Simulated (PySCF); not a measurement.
# IrCl₄−: ligand-field states

Wanted: ligand-field states for IrCl₄−.

Computed with PySCF 2.14.0 and routines of our own; the level stands in each step. Atoms count from 0.

## 1. The starting structure

5 atoms, charge -1, states of the metal's open shell are computed; geometry from: model geometry, bond lengths from ionic radii.

## 2. Ligand-field states: state-averaged CASSCF in water

Job settings and geometry (Å):

```
{"job": {"kind": "lf", "basis": {"metal": "x2c-TZVPall", "ligand": "x2c-SVPall"}, "nevpt": true, "solvent": "water"}, "charge": -1, "metal": "Ir", "open_shell": "d6"}
Ir     0.000000     0.000000     0.000000
Cl     1.310585     1.310585     1.310585
Cl    -1.310585    -1.310585     1.310585
Cl    -1.310585     1.310585    -1.310585
Cl     1.310585    -1.310585    -1.310585
```

Method: state-averaged CASSCF of the metal d shell, SC-NEVPT2 on the averaged canonical orbitals, state-interaction spin-orbit coupling.

Run with:

```bash
$ OMP_NUM_THREADS=1 python lf_run.py task.json out
```

This one command runs all jobs of the session in turn.

Standard output:

```text
basis functions 153, electrons 146, active (6e, 5o)
stage 1: DIIS on the effective Fock matrix, level shift 0.30
cycle   1  E = -19665.2278600833  dE = -1.967e+04  max|g| = 2.004e+00
cycle   2  E = -19667.0443943582  dE = -1.817e+00  max|g| = 1.197e+00
cycle   3  E = -19668.9153753656  dE = -1.871e+00  max|g| = 1.007e+00
cycle   4  E = -19669.6834987389  dE = -7.681e-01  max|g| = 1.934e-01
cycle   5  E = -19669.7542057365  dE = -7.071e-02  max|g| = 6.234e-02
cycle   6  E = -19669.7590008782  dE = -4.795e-03  max|g| = 3.026e-02
cycle   7  E = -19669.7605482456  dE = -1.547e-03  max|g| = 1.077e-02
cycle   8  E = -19669.7609192106  dE = -3.710e-04  max|g| = 5.977e-03
cycle   9  E = -19669.7610035520  dE = -8.434e-05  max|g| = 4.538e-03
cycle  10  E = -19669.7610337682  dE = -3.022e-05  max|g| = 2.631e-03
cycle  11  E = -19669.7610464847  dE = -1.272e-05  max|g| = 1.437e-03
cycle  12  E = -19669.7610508360  dE = -4.351e-06  max|g| = 7.548e-04
cycle  13  E = -19669.7610517779  dE = -9.419e-07  max|g| = 5.644e-04
cycle  14  E = -19669.7610522127  dE = -4.348e-07  max|g| = 3.893e-04
cycle  15  E = -19669.7610524132  dE = -2.005e-07  max|g| = 2.754e-04
cycle  16  E = -19669.7610524911  dE = -7.789e-08  max|g| = 2.092e-04
cycle  17  E = -19669.7610525334  dE = -4.235e-08  max|g| = 1.636e-04
cycle  18  E = -19669.7610525571  dE = -2.370e-08  max|g| = 1.249e-04
cycle  19  E = -19669.7610525701  dE = -1.300e-08  max|g| = 9.714e-05
cycle  20  E = -19669.7610525780  dE = -7.880e-09  max|g| = 8.216e-05
cycle  21  E = -19669.7610525832  dE = -5.173e-09  max|g| = 6.736e-05
cycle  22  E = -19669.7610525864  dE = -3.180e-09  max|g| = 5.552e-05
cycle  23  E = -19669.7610525884  dE = -1.997e-09  max|g| = 4.635e-05
cycle  24  E = -19669.7610525895  dE = -1.128e-09  max|g| = 4.148e-05
cycle  25  E = -19669.7610525903  dE = -8.004e-10  max|g| = 3.708e-05
cycle  26  E = -19669.7610525908  dE = -5.093e-10  max|g| = 3.329e-05
cycle  27  E = -19669.7610525913  dE = -4.438e-10  max|g| = 3.048e-05
cycle  28  E = -19669.7610525918  dE = -5.057e-10  max|g| = 2.666e-05
cycle  29  E = -19669.7610525922  dE = -4.366e-10  max|g| = 2.234e-05
cycle  30  E = -19669.7610525926  dE = -3.602e-10  max|g| = 1.823e-05
cycle  31  E = -19669.7610525928  dE = -2.292e-10  max|g| = 1.503e-05
cycle  32  E = -19669.7610525929  dE = -1.419e-10  max|g| = 1.234e-05
cycle  33  E = -19669.7610525930  dE = -1.055e-10  max|g| = 1.043e-05
cycle  34  E = -19669.7610525931  dE = -7.276e-11  max|g| = 7.997e-06
converged average energy = -19669.7610525931

 mult deg   label        CASSCF/cm-1   NEVPT2/cm-1
   5   2   5E                  0.0           0.0
   3   3   3T1              3756.0         110.3
   1   2   1E               9263.9        5097.9
   1   3   1T2             10643.9        6107.0
   3   3   3T1             11638.5        9756.4
   3   3   3T2             12326.2       10375.7
   5   3   5T2              9472.4       10738.6
   1   1   1A1             15377.2       10936.6
   3   2   3E              12413.8       11115.2
   3   1   3A1             15384.0       12629.1
   3   1   3A2             15532.9       13051.7
   3   2   3E              17544.5       14986.7
   1   3   1T2             17382.8       15105.3
   1   3   1T1             19273.1       16727.0
   1   1   1A2             19016.4       16852.5
   3   3   3T1             19710.3       17757.8
   3   3   3T2             20912.8       18736.6
   1   2   1E              22482.6       18836.3
   3   2   3E              23746.3       21588.4
   3   3   3T2             23781.5       21917.3
   3   3   3T1             23230.6       22652.9
   1   3   1T1             28363.5       24172.8
   1   1   1A1             30484.1       24930.1
   1   3   1T2             29678.9       24985.7
   3   3   3T2             26779.2       25725.8
   1   2   1E              28243.4       26892.4
   1   1   1A1             28977.5       26996.4
   3   3   3T1             29196.7       27156.3
   1   3   1T2             27890.2       27211.8
   1   1   1A2             33824.1       30337.1
   1   3   1T2             35709.5       32552.2
   3   1   3A2             38335.0       32695.9
   1   3   1T1             36293.3       33451.3
   3   3   3T1             37087.9       33678.2
   1   2   1E              42117.0       36827.9
   3   3   3T1             42405.8       37980.0
   3   3   3T2             43658.2       40107.6
   1   3   1T1             43350.8       40454.8
   1   3   1T2             50347.4       44350.2
   1   2   1E              54938.1       45701.1
   1   3   1T2             55085.9       47468.4
   1   1   1A1             50504.0       48156.5
   1   1   1A1             70436.3       58744.7

spin-orbit levels / cm-1
      0.00  x2  3T1 0.48 5E 0.38 3T1 0.04
     39.95  x1  5E 0.49 3T1 0.38 1A1 0.04
    548.29  x3  5E 0.49 3T1 0.38 5T2 0.04
    667.04  x3  3T1 0.52 5E 0.27 3T2 0.05
   5073.35  x1  5E 0.95
   5727.19  x2  1E 0.43 3T2 0.21 5T2 0.12
   6248.71  x3  5E 0.50 1T2 0.23 3T1 0.09
   6645.46  x3  3T1 0.22 1T2 0.16 3T1 0.15
   7707.23  x2  5E 0.45 3T1 0.32 3T2 0.09
   7967.64  x1  3T1 0.39 5E 0.38 1A1 0.10
   8042.80  x3  3T1 0.43 5E 0.39 3T1 0.07
  11782.44  x3  5T2 0.45 3T1 0.20 3T2 0.10
  11860.58  x1  3T1 0.39 5T2 0.25 1A1 0.22
  12247.57  x3  5T2 0.52 3T2 0.32 3T1 0.04
  13031.85  x2  3T1 0.47 5T2 0.26 1E 0.16
  13549.54  x3  5T2 0.44 3T1 0.40 3T2 0.05
  13879.76  x3  3T1 0.24 5T2 0.22 1T2 0.21
  14449.44  x1  3T2 0.92 1A2 0.04
  14539.78  x2  3T1 0.28 5T2 0.19 1E 0.18
  15314.03  x3  3E 0.81 3T2 0.06
  15965.06  x3  3E 0.54 5T2 0.12 1T2 0.10
  16012.72  x3  3T2 0.27 5T2 0.26 3E 0.15
  16265.64  x3  3A1 0.54 3T1 0.18 3T1 0.08
  16386.77  x1  1A1 0.31 3T1 0.24 5T2 0.16
  17006.48  x3  3T2 0.25 3E 0.19 3A2 0.18
  17059.90  x3  3E 0.29 3T2 0.16 5T2 0.13
```

It took 31 s on 1 thread of Arm Neoverse V2, shared host; peak memory 0.42 GiB.

Warnings kept with the result: strongly covalent, metal-shell active space is small for this complex.

From this job:

```
             quantity      value
spin-orbit constant ζ  3142 cm⁻¹
```

Powder susceptibility:

```
T (K)  χT (cm³ K/mol)  μ(eff)
    2           0.011    0.29
    5           0.026    0.46
   10           0.053    0.65
   20           0.107    0.92
   30           0.163    1.14
   50           0.280    1.50
   75           0.430    1.85
  100           0.581    2.15
  150           0.878    2.65
  200           1.152    3.04
  250           1.383    3.33
  300           1.566    3.54
```

The fields below are evaluated on a grid from the run's orbitals.

The spin density lies nearest to Ir0 77 %.

## 3. Ligand-field states: state-averaged CASSCF (angle to the S4 axis at 45°) in water

Job settings and geometry (Å):

```
{"job": {"kind": "lf", "basis": {"metal": "x2c-TZVPall", "ligand": "x2c-SVPall"}, "nevpt": true, "solvent": "water", "reuse": true}, "charge": -1, "metal": "Ir", "open_shell": "d6"}
Ir     0.000000     0.000000     0.000000
Cl     1.135000     1.135000     1.605132
Cl    -1.135000    -1.135000     1.605132
Cl    -1.135000     1.135000    -1.605132
Cl     1.135000    -1.135000    -1.605132
```

Level: state-averaged CASSCF of the metal d shell, SC-NEVPT2 on the averaged canonical orbitals, state-interaction spin-orbit coupling.

Standard output:

```text
basis functions 153, electrons 146, active (6e, 5o)
start from the orbitals of the previous structure
stage 1: DIIS on the effective Fock matrix, level shift 0.30
cycle   1  E = -19667.1973340265  dE = -1.967e+04  max|g| = 6.535e+01
cycle   2  E = -19669.5304804625  dE = -2.333e+00  max|g| = 5.679e-01
cycle   3  E = -19669.7078626767  dE = -1.774e-01  max|g| = 1.725e-01
cycle   4  E = -19669.7371229637  dE = -2.926e-02  max|g| = 6.480e-02
cycle   5  E = -19669.7422904767  dE = -5.168e-03  max|g| = 3.362e-02
cycle   6  E = -19669.7443761444  dE = -2.086e-03  max|g| = 2.166e-02
cycle   7  E = -19669.7452940239  dE = -9.179e-04  max|g| = 1.217e-02
cycle   8  E = -19669.7454675786  dE = -1.736e-04  max|g| = 7.177e-03
cycle   9  E = -19669.7455422815  dE = -7.470e-05  max|g| = 3.633e-03
cycle  10  E = -19669.7455646407  dE = -2.236e-05  max|g| = 2.120e-03
cycle  11  E = -19669.7455710606  dE = -6.420e-06  max|g| = 1.270e-03
cycle  12  E = -19669.7455730219  dE = -1.961e-06  max|g| = 6.901e-04
cycle  13  E = -19669.7455736102  dE = -5.883e-07  max|g| = 3.677e-04
cycle  14  E = -19669.7455738023  dE = -1.921e-07  max|g| = 1.926e-04
cycle  15  E = -19669.7455738735  dE = -7.125e-08  max|g| = 1.008e-04
cycle  16  E = -19669.7455738996  dE = -2.602e-08  max|g| = 6.507e-05
cycle  17  E = -19669.7455739086  dE = -9.040e-09  max|g| = 4.587e-05
cycle  18  E = -19669.7455739127  dE = -4.078e-09  max|g| = 2.952e-05
cycle  19  E = -19669.7455739143  dE = -1.673e-09  max|g| = 2.176e-05
cycle  20  E = -19669.7455739151  dE = -7.531e-10  max|g| = 1.638e-05
cycle  21  E = -19669.7455739155  dE = -4.329e-10  max|g| = 1.155e-05
cycle  22  E = -19669.7455739157  dE = -1.673e-10  max|g| = 9.623e-06
converged average energy = -19669.7455739157

 mult deg   label        CASSCF/cm-1   NEVPT2/cm-1
   1   1   1A1                 0.0           0.0
   3   2   3E               -638.2        2221.8
   5   1   5B1             -1744.8        5923.6
   5   1   5A1              -693.0        6871.0
   3   2   3E               3518.9        7541.9
   1   2   1E               6372.8        8436.7
   5   1   5B2              2868.0       11315.6
   3   1   3A2              7631.6       12847.0
   1   2   1E               9752.0       13342.1
   3   2   3E              10575.6       13626.9
   3   1   3A2              9283.8       15103.0
   3   1   3B2             10804.4       16434.5
   3   1   3B1             10520.9       16788.4
   1   1   1B1             12740.2       17372.7
   3   1   3A1             11435.8       17691.3
   1   1   1B2             13717.4       17904.2
   3   1   3B1             12971.0       18426.7
   3   1   3A1             13674.7       19086.4
   1   1   1A1             15934.5       20088.3
   1   2   1E              18275.9       20113.6
   3   1   3A2             14378.5       20591.9
   3   1   3A1             15105.0       20724.2
   5   2   5E              11371.5       20923.2
   1   1   1B2             16394.7       21715.5
   3   1   3B2             14867.0       21755.6
   3   1   3B1             17371.0       21968.6
   3   1   3A1             17898.2       22078.7
   1   1   1A2             17657.9       22934.6
   1   1   1B1             17493.2       22983.6
   3   1   3A2             16914.3       23438.3
   1   1   1B1             19742.9       24206.3
   3   1   3B2             20324.7       24555.3
   1   1   1A1             20954.6       25139.0
   1   1   1B2             20957.1       27388.1
   3   1   3B2             22572.3       27627.0
   1   1   1B1             22676.6       27980.2
   1   1   1A1             22621.1       28109.0
   3   2   3E              21257.4       28196.6
   1   1   1B2             24350.8       28400.8
   3   1   3B1             24536.5       28785.9
   3   1   3A2             26334.0       29782.2
   1   1   1A2             26838.1       30022.2
   1   1   1A1             29107.3       31539.3
   3   2   3E              24181.8       32086.4
   3   2   3E              24971.2       32935.2
   3   2   3E              25789.3       32951.7
   1   2   1E              27122.5       33164.6
   1   1   1B1             30021.1       33408.3
   1   1   1B2             31824.0       34732.0
   3   1   3A2             32595.4       35483.8
   3   2   3E              28570.0       35740.3
   1   1   1A2             33250.6       36011.9
   3   2   3E              29224.0       36115.6
   1   1   1A1             32436.0       36173.9
   1   2   1E              30051.0       37585.1
   1   2   1E              34018.9       40017.6
   1   2   1E              34751.4       40320.9
   3   2   3E              37422.9       41861.7
   1   2   1E              37792.0       43313.0
   1   1   1B2             45830.3       45230.0

spin-orbit levels / cm-1
      0.00  x1  1A1 0.57 3E 0.23 3E 0.06
   1521.34  x1  3E 0.63 3E 0.13 5B1 0.09
   1920.45  x1  3E 0.66 3E 0.16 5A1 0.09
   2456.54  x1  3E 0.51 5B1 0.27 3E 0.11
   2457.24  x2  3E 0.62 5B1 0.15 1E 0.06
   2733.58  x1  3E 0.31 3E 0.22 5B1 0.21
   6032.19  x2  3E 0.37 1E 0.24 5A1 0.12
   7376.01  x1  5A1 0.71 3A2 0.17
   8448.62  x2  5A1 0.60 3A2 0.13 3E 0.05
   9338.50  x1  5B1 0.65 3E 0.16 5A1 0.14
   9939.62  x2  5B1 0.66 3E 0.13 5B2 0.10
  10166.54  x1  3E 0.45 5B2 0.30 3E 0.13
  10220.51  x1  3E 0.41 3E 0.27 5B2 0.14
  10393.01  x1  5B1 0.54 3E 0.21 5B2 0.11
  10398.83  x1  5B1 0.54 3E 0.22 5B2 0.10
  11218.62  x1  5A1 0.40 3E 0.28 5B1 0.16
  11277.54  x1  3E 0.28 5B2 0.27 1A1 0.23
  11355.79  x1  5A1 0.75 3E 0.12 5B2 0.07
  11772.20  x1  3E 0.56 5A1 0.33 3E 0.04
  13028.91  x2  1E 0.34 3E 0.22 5B2 0.15
  14589.79  x1  5B2 0.39 3E 0.19 3B1 0.11
  14880.78  x1  3B2 0.48 1B1 0.26 5E 0.08
  15357.11  x2  3E 0.35 5B2 0.24 3E 0.10
  15663.62  x2  1E 0.46 3E 0.09 3B2 0.05
  16124.77  x1  3E 0.56 3A2 0.15 5A1 0.08
  16183.59  x1  1B2 0.23 5B2 0.20 3B1 0.20
  16454.41  x1  3E 0.80 3A1 0.06 3E 0.05
  16674.71  x2  3E 0.36 5B2 0.19 3A2 0.10
  16753.46  x1  3E 0.19 3A2 0.16 3A2 0.14
  17221.93  x2  3A2 0.39 5A1 0.10 3E 0.09
```

Wall time 18 s (1 thread of Arm Neoverse V2, shared host); peak memory 0.46 GiB.

Warnings kept with the result: strongly covalent, metal-shell active space is small for this complex.

Key values:

```
             quantity      value
spin-orbit constant ζ  3147 cm⁻¹
```

Powder susceptibility:

```
T (K)  χT (cm³ K/mol)  μ(eff)
    2           0.001    0.07
   20           0.007    0.23
  100           0.034    0.52
  300           0.103    0.91
```

## 4. Ligand-field states: state-averaged CASSCF (angle to the S4 axis at 50°) in water

Job settings and geometry (Å):

```
{"job": {"kind": "lf", "basis": {"metal": "x2c-TZVPall", "ligand": "x2c-SVPall"}, "nevpt": true, "solvent": "water", "reuse": true}, "charge": -1, "metal": "Ir", "open_shell": "d6"}
Ir     0.000000     0.000000     0.000000
Cl     1.229603     1.229603     1.459128
Cl    -1.229603    -1.229603     1.459128
Cl    -1.229603     1.229603    -1.459128
Cl     1.229603    -1.229603    -1.459128
```

Method: state-averaged CASSCF of the metal d shell, SC-NEVPT2 on the averaged canonical orbitals, state-interaction spin-orbit coupling.

Standard output:

```text
basis functions 153, electrons 146, active (6e, 5o)
start from the orbitals of the previous structure
stage 1: DIIS on the effective Fock matrix, level shift 0.30
cycle   1  E = -19668.9559256837  dE = -1.967e+04  max|g| = 4.126e+01
cycle   2  E = -19669.6889147538  dE = -7.330e-01  max|g| = 3.197e-01
cycle   3  E = -19669.7459048019  dE = -5.699e-02  max|g| = 9.030e-02
cycle   4  E = -19669.7554210329  dE = -9.516e-03  max|g| = 3.851e-02
cycle   5  E = -19669.7573150343  dE = -1.894e-03  max|g| = 2.012e-02
cycle   6  E = -19669.7577862822  dE = -4.712e-04  max|g| = 1.104e-02
cycle   7  E = -19669.7579284208  dE = -1.421e-04  max|g| = 5.261e-03
cycle   8  E = -19669.7579713770  dE = -4.296e-05  max|g| = 3.166e-03
cycle   9  E = -19669.7579845909  dE = -1.321e-05  max|g| = 1.830e-03
cycle  10  E = -19669.7579881672  dE = -3.576e-06  max|g| = 1.060e-03
cycle  11  E = -19669.7579889527  dE = -7.854e-07  max|g| = 5.980e-04
cycle  12  E = -19669.7579892550  dE = -3.023e-07  max|g| = 3.217e-04
cycle  13  E = -19669.7579893793  dE = -1.243e-07  max|g| = 1.654e-04
cycle  14  E = -19669.7579894121  dE = -3.283e-08  max|g| = 8.292e-05
cycle  15  E = -19669.7579894251  dE = -1.298e-08  max|g| = 5.137e-05
cycle  16  E = -19669.7579894306  dE = -5.486e-09  max|g| = 3.415e-05
cycle  17  E = -19669.7579894325  dE = -1.957e-09  max|g| = 2.512e-05
cycle  18  E = -19669.7579894334  dE = -9.168e-10  max|g| = 1.835e-05
cycle  19  E = -19669.7579894340  dE = -5.130e-10  max|g| = 1.373e-05
cycle  20  E = -19669.7579894342  dE = -2.328e-10  max|g| = 1.063e-05
cycle  21  E = -19669.7579894343  dE = -1.310e-10  max|g| = 8.426e-06
converged average energy = -19669.7579894343

 mult deg   label        CASSCF/cm-1   NEVPT2/cm-1
   3   2   3E                  0.0           0.0
   5   1   5B1             -2510.1        1493.6
   1   1   1A1              3260.8        1829.6
   5   1   5A1             -1880.9        2255.3
   3   1   3A2              4369.1        5423.9
   1   2   1E               7027.9        6173.8
   3   2   3E               6174.2        7747.7
   5   1   5B2              4396.0        9500.2
   1   1   1B1              9665.6       10195.1
   1   1   1B2             10796.2       10906.2
   3   1   3A2              8843.5       11020.0
   3   1   3B2             10034.5       12191.8
   3   1   3B1              9851.2       12548.6
   3   2   3E              11651.3       12977.9
   3   1   3A1             10494.2       13287.2
   1   2   1E              12301.3       13418.4
   1   1   1A1             13920.1       13982.3
   5   2   5E               8820.8       14386.4
   3   1   3A1             13046.8       14464.3
   3   1   3B1             12883.5       14662.8
   3   1   3A1             14901.1       16897.4
   3   1   3B1             15849.1       16976.2
   1   1   1B2             15347.7       17207.2
   3   1   3A2             15586.4       18132.9
   1   1   1A2             16861.8       18471.4
   1   1   1B1             16745.7       18653.3
   3   2   3E              17459.4       19311.3
   3   1   3B2             16422.5       19579.8
   1   2   1E              18809.9       19698.4
   3   1   3A1             18746.4       20018.1
   1   1   1B1             19722.0       20344.2
   1   1   1A1             20331.8       20840.8
   3   1   3B2             20314.5       20955.4
   3   1   3A2             18431.6       21719.0
   3   2   3E              21369.6       24468.2
   1   2   1E              24411.1       24493.0
   3   1   3B2             22844.1       25249.3
   3   1   3B1             23606.4       25284.1
   1   1   1B2             25747.7       25756.5
   3   2   3E              22085.2       25796.4
   1   1   1B2             22676.3       25838.0
   1   1   1A2             26140.6       25855.5
   1   1   1A1             23859.8       26058.3
   3   2   3E              23268.3       26251.1
   1   1   1B1             24131.7       26449.4
   3   1   3A2             26186.0       26886.2
   1   1   1A1             28300.6       26934.1
   3   2   3E              25862.5       28915.9
   3   2   3E              27487.8       30541.5
   1   1   1B1             30571.1       30796.5
   1   2   1E              27337.6       30904.4
   1   2   1E              30494.2       30929.2
   1   1   1A1             29969.3       32084.6
   1   1   1B2             32073.9       32101.2
   1   1   1A2             33096.7       33157.3
   3   1   3A2             33518.5       33376.8
   1   2   1E              33671.1       35544.9
   3   2   3E              35496.1       36102.1
   1   2   1E              35390.7       36929.9
   3   1   3B1             37875.1       37002.0

spin-orbit levels / cm-1
      0.00  x1  3E 0.49 5B1 0.32 1A1 0.07
     84.91  x1  3E 0.57 5B1 0.15 5A1 0.12
    648.59  x1  3E 0.45 5B1 0.39 3E 0.05
    714.19  x1  3E 0.64 5A1 0.16 3E 0.10
    753.12  x2  3E 0.54 5B1 0.25 1E 0.04
   3048.74  x1  1A1 0.38 3E 0.16 5A1 0.15
   3158.91  x1  5A1 0.44 3A2 0.23 1A1 0.15
   3534.01  x2  5A1 0.52 3A2 0.24 1E 0.06
   6108.10  x2  1E 0.32 3E 0.22 5A1 0.08
   6369.13  x1  5B1 0.62 5A1 0.30
   7289.81  x2  5B1 0.57 3E 0.23 5B2 0.07
   7753.19  x1  5A1 0.73 3E 0.19 5E 0.03
   8131.01  x1  5A1 0.46 3E 0.25 5B1 0.13
   8143.56  x1  5B1 0.48 3E 0.31 3E 0.08
   8181.19  x1  5B1 0.47 3E 0.34 3E 0.07
  10005.11  x1  1B1 0.37 3B2 0.29 3E 0.06
  10077.07  x1  3B1 0.22 1B2 0.19 5B2 0.17
  10386.21  x1  5B2 0.42 3E 0.39 3E 0.08
  10626.29  x1  3E 0.42 1B2 0.17 5B2 0.16
  10645.08  x2  3A2 0.41 5A1 0.22 3E 0.09
  10696.08  x1  3A2 0.35 5A1 0.19 1A1 0.10
  11924.58  x1  3E 0.78 3E 0.10
  12063.91  x1  5B2 0.29 1A1 0.16 3A2 0.15
  12600.29  x2  5B2 0.35 1E 0.16 3E 0.09
  13602.83  x2  5E 0.27 3B2 0.18 3A2 0.14
  13737.63  x1  3A2 0.45 5E 0.18 1A1 0.11
  14450.46  x1  5B2 0.36 3E 0.26 3B1 0.12
  14865.56  x2  3A2 0.30 5E 0.24 3E 0.09
  15219.69  x2  5E 0.20 3E 0.19 3B1 0.09
  15707.05  x1  3E 0.39 3A2 0.24 1A1 0.06
```

Run time: 18 s. Hardware: 1 thread of Arm Neoverse V2, shared host; peak memory 0.46 GiB.

Warnings kept with the result: strongly covalent, metal-shell active space is small for this complex.

Key values:

```
             quantity      value
spin-orbit constant ζ  3144 cm⁻¹
```

Powder susceptibility:

```
T (K)  χT (cm³ K/mol)  μ(eff)
    2           0.009    0.27
   20           0.093    0.86
  100           0.457    1.91
  300           1.242    3.15
```

(Part 1 of 3 ends here.)
